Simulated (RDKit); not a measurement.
# One shape, several levels: C2H4ClNOSi (SMILES C[SiH](Cl)N=C=O)

We compute a comparison of 3 runs (MMFF94, UFF, extended Hückel) of C2H4ClNOSi. 

The results are computed with RDKit 2026.09.1.

1 further run of the same task is left out (set aside as unsound or not needed).

## Step 1: The structure to begin with

C2H4ClNOSi has 10 atoms, charge 0, and is taken as a singlet. As SMILES, `C[SiH](Cl)N=C=O`. Geometry: relaxed at PBE0-D4/def2-TZVP. This is one conformer, not always the lowest.

Bond lengths: C1–Si2 1.845 Å, Si2–Cl3 2.055 Å, Si2–N4 1.707 Å, N4–C5 1.196 Å, C5–O6 1.162 Å, C1–H7 1.092 Å, C1–H8 1.093 Å, C1–H9 1.092 Å, Si2–H10 1.478 Å. Some angles: C1–Si2–Cl3 109.8°, C1–Si2–N4 109.6°, Cl3–Si2–N4 109.0°, Si2–N4–C5 155.4°, N4–C5–O6 177.4°, C1–Si2–H10 113.1°, Cl3–Si2–H10 107.2°, N4–Si2–H10 108.0°, Si2–C1–H7 110.6°, Si2–C1–H8 110.1°.

## Step 2: The energy at MMFF94 (run 1)

mol.sdf

```

     RDKit          3D

 10  9  0  0  0  0  0  0  0  0999 V2000
    0.0962   -1.6226   -0.0481 C   0  0  0  0  0  0  0  0  0  0  0  0
    0.6887    0.1250   -0.0636 Si  0  0  1  0  0  4  0  0  0  0  0  0
    1.2275    0.6607   -1.9725 Cl  0  0  0  0  0  0  0  0  0  0  0  0
   -0.5616    1.1571    0.4707 N   0  0  0  0  0  0  0  0  0  0  0  0
   -1.2363    2.1451    0.4586 C   0  0  0  0  0  0  0  0  0  0  0  0
   -1.9196    3.0849    0.4861 O   0  0  0  0  0  0  0  0  0  0  0  0
   -0.7618   -1.7424   -0.7127 H   0  0  0  0  0  0  0  0  0  0  0  0
   -0.2044   -1.9085    0.9631 H   0  0  0  0  0  0  0  0  0  0  0  0
    0.8886   -2.2969   -0.3797 H   0  0  0  0  0  0  0  0  0  0  0  0
    1.8660    0.3465    0.8014 H   0  0  0  0  0  0  0  0  0  0  0  0
  2  1  1  0
  3  2  1  0
  4  2  1  0
  5  4  2  0
  6  5  2  0
  7  1  1  0
  8  1  1  0
  9  1  1  0
  2 10  1  1
M  END
$$$$
```

job.py

```python
# MMFF94 energy with RDKit
import json
import numpy as np
from rdkit import Chem
from rdkit.Chem import AllChem

m = Chem.MolFromMolFile("mol.sdf", removeHs=False)
symbols = [a.GetSymbol() for a in m.GetAtoms()]
start = m.GetConformer().GetPositions().copy()

props = AllChem.MMFFGetMoleculeProperties(m, mmffVariant="MMFF94")
ff = AllChem.MMFFGetMoleculeForceField(m, props)
e = ff.CalcEnergy()
g = np.array(ff.CalcGrad()).reshape(-1, 3)
print(f"MMFF94 energy {e:.5f} kcal/mol, gradient norm {np.linalg.norm(g):.4f} kcal/mol/angstrom")
print("atom  type  charge   gradient")
for i, a in enumerate(symbols):
    print(f"{a:<2}{i + 1:<3} {props.GetMMFFAtomType(i):4d} {props.GetMMFFPartialCharge(i):8.4f}  " + " ".join(f"{c:9.4f}" for c in g[i]))
names = ["Bond", "Angle", "StretchBend", "Oop", "Torsion", "VdW", "Ele"]
terms = []
for name in names:
    for other in names:
        getattr(props, f"SetMMFF{other}Term")(other == name)
    terms.append(AllChem.MMFFGetMoleculeForceField(m, props).CalcEnergy())
    print(f"{name:<12} {terms[-1]:11.5f} kcal/mol")
json.dump(dict(symbols=symbols, start=start.tolist(), energy=e, gradient=g.tolist(), charges_other=[props.GetMMFFPartialCharge(i) for i in range(len(symbols))], atom_types=[str(props.GetMMFFAtomType(i)) for i in range(len(symbols))], energy_term_names=names, energy_terms=terms), open("results.json", "w"))
```

Command:

```console
$ python job.py
```

Log:

```text
MMFF94 energy -41.33836 kcal/mol, gradient norm 115.6191 kcal/mol/angstrom
atom  type  charge   gradient
C 1      1  -0.0805    -1.3906   -9.3970   -1.5330
Si2     19   1.0506   -12.7497    7.9764    8.3210
Cl3     12  -0.3701    -0.1212    2.1443   -2.4024
N 4      9  -0.7000    41.1621  -58.2747    2.4837
C 5      4   0.7870   -42.0336   72.5356   -8.2723
O 6      7  -0.4870    14.3759  -23.3249    1.6891
H 7      5   0.0000     1.2937    2.1245    0.2658
H 8      5   0.0000     0.5855    2.3708    0.2286
H 9      5   0.0000     0.3097    2.3581   -0.0631
H 10     5  -0.2000    -1.4319    1.4868   -0.7173
Bond             1.23609 kcal/mol
Angle            1.05023 kcal/mol
StretchBend      0.06557 kcal/mol
Oop              0.00000 kcal/mol
Torsion          0.00067 kcal/mol
VdW             -0.49984 kcal/mol
Ele            -43.19108 kcal/mol
```

It took 0.16 s on 1 thread of Arm Neoverse V2, shared host.

## Step 3: The energy at UFF (run 2)

mol.sdf is that of step 2.

job.py

```python
import json
import numpy as np
from rdkit import Chem
from rdkit.Chem import AllChem

molecule = Chem.MolFromMolFile("mol.sdf", removeHs=False)
symbols = [a.GetSymbol() for a in molecule.GetAtoms()]
start = molecule.GetConformer().GetPositions().copy()

ff = AllChem.UFFGetMoleculeForceField(molecule)
e = ff.CalcEnergy()
g = np.array(ff.CalcGrad()).reshape(-1, 3)
print(f"UFF energy {e:.5f} kcal/mol, gradient norm {np.linalg.norm(g):.4f} kcal/mol/angstrom")
json.dump(dict(symbols=symbols, start=start.tolist(), energy=e, gradient=g.tolist()), open("results.json", "w"))
```

Command:

```console
$ python job.py
```

Log:

```text
UFF energy 38.86511 kcal/mol, gradient norm 187.2684 kcal/mol/angstrom
```

It took 0.16 s on 1 thread of Arm Neoverse V2, shared host.

## Step 4: Energy and one-electron properties at extended Hückel (run 3)

mol.xyz

```xyz
10

C      0.096200    -1.622600    -0.048100
Si     0.688700     0.125000    -0.063600
Cl     1.227500     0.660700    -1.972500
N     -0.561600     1.157100     0.470700
C     -1.236300     2.145100     0.458600
O     -1.919600     3.084900     0.486100
H     -0.761800    -1.742400    -0.712700
H     -0.204400    -1.908500     0.963100
H      0.888600    -2.296900    -0.379700
H      1.866000     0.346500     0.801400
```

ff.py

```python
# eht eht with RDKit
import json
import numpy as np
from rdkit import Chem
from rdkit.Chem import AllChem
from rdkit.Chem import rdDetermineBonds
from rdkit.Chem import rdEHTTools

m = Chem.MolFromXYZFile("mol.xyz")
symbols = [a.GetSymbol() for a in m.GetAtoms()]
start = m.GetConformer().GetPositions().copy()

ok, res = rdEHTTools.RunMol(m, keepOverlapAndHamiltonianMatrices=True)
if not ok:
    raise RuntimeError("the extended Hueckel run failed")
eps = np.array(res.GetOrbitalEnergies())
nel = res.numElectrons
homo = (nel + 1) // 2 - 1
print(f"{res.numOrbitals} orbitals, {nel} valence electrons, sum of one-electron energies {res.totalEnergy:.4f} eV")
for i in range(max(0, homo - 3), min(len(eps), homo + 6)):
    print(f"{i + 1:4d} {eps[i]:10.4f} eV", "(HOMO)" if i == homo else "(LUMO)" if i == homo + 1 else "")
q = np.array(res.GetAtomicCharges())
print("Mulliken charges:", " ".join(f"{a}{i + 1}={c:+.3f}" for i, (a, c) in enumerate(zip(symbols, q))))
op = res.GetReducedOverlapPopulationMatrix()
pairs = [(k, i, op[i * (i + 1) // 2 + k]) for i in range(len(symbols)) for k in range(i) if abs(op[i * (i + 1) // 2 + k]) > 0.1]
print("reduced overlap populations above 0.1")
for k, i, p in pairs:
    print(f"  {symbols[k]}{k + 1}-{symbols[i]}{i + 1} {p:7.3f}")
json.dump(dict(symbols=symbols, start=start.tolist(), energy=res.totalEnergy * 23.060548, homo=eps[homo], lumo=eps[homo + 1] if homo + 1 < len(eps) else None, orbital_energies=eps.round(4).tolist(), charges_mulliken=q.tolist(), bond_orders=[[k + 1, i + 1, round(p, 4)] for k, i, p in pairs], nel=nel), open("results.json", "w"))
```

Command:

```console
$ python ff.py
```

Log:

```text
28 orbitals, 34 valence electrons, sum of one-electron energies -627.8285 eV
  14   -13.9269 eV
  15   -13.7704 eV
  16   -13.6244 eV
  17   -12.7956 eV (HOMO)
  18    -6.9782 eV (LUMO)
  19    -6.9591 eV
  20     4.0121 eV
  21     4.4092 eV
  22     7.6550 eV
Mulliken charges: C1=-0.470 Si2=+1.507 Cl3=-0.382 N4=-0.768 C5=+1.157 O6=-0.888 H7=+0.040 H8=+0.039 H9=+0.039 H10=-0.276
reduced overlap populations above 0.1
  C1-Si2   0.678
  Si2-Cl3   0.726
  Si2-N4   0.603
  N4-C5   1.478
  C5-O6   1.101
  C1-H7   0.784
  C1-H8   0.783
  C1-H9   0.785
  Si2-H10   0.721
```

It took 0.16 s on 1 thread of Arm Neoverse V2, shared host.

Atomic charges (e):

| atom | Mulliken |
| --- | --- |
| C1 | -0.470 |
| Si2 | +1.507 |
| Cl3 | -0.382 |
| N4 | -0.768 |
| C5 | +1.157 |
| O6 | -0.888 |
| H7 | +0.040 |
| H8 | +0.039 |
| H9 | +0.039 |
| H10 | -0.276 |

## Step 5: The series

| run | level | task | energy (Eh) | largest force (eV/Å) | wall time |
| --- | --- | --- | --- | --- | --- |
| 1 | MMFF94 | energy | -0.065877 | 3.653 | 0.16 s |
| 2 | UFF | energy | 0.061935 | 5.509 | 0.16 s |
| 3 | extended Hückel | properties | -23.072272 | – | 0.16 s |

## Step 6: What came out

| quantity | value |
| --- | --- |
| run 3: sum of orbital energies | -23.07227 Eh |
| run 3: HOMO energy | -12.80 eV |
| run 3: LUMO energy | -6.98 eV |
| run 3: HOMO–LUMO gap | 5.82 eV |

Force-field and semi-empirical energies have zeros of their own, so their totals don't compare. All runs together took 0.48 s, the longest 0.16 s.
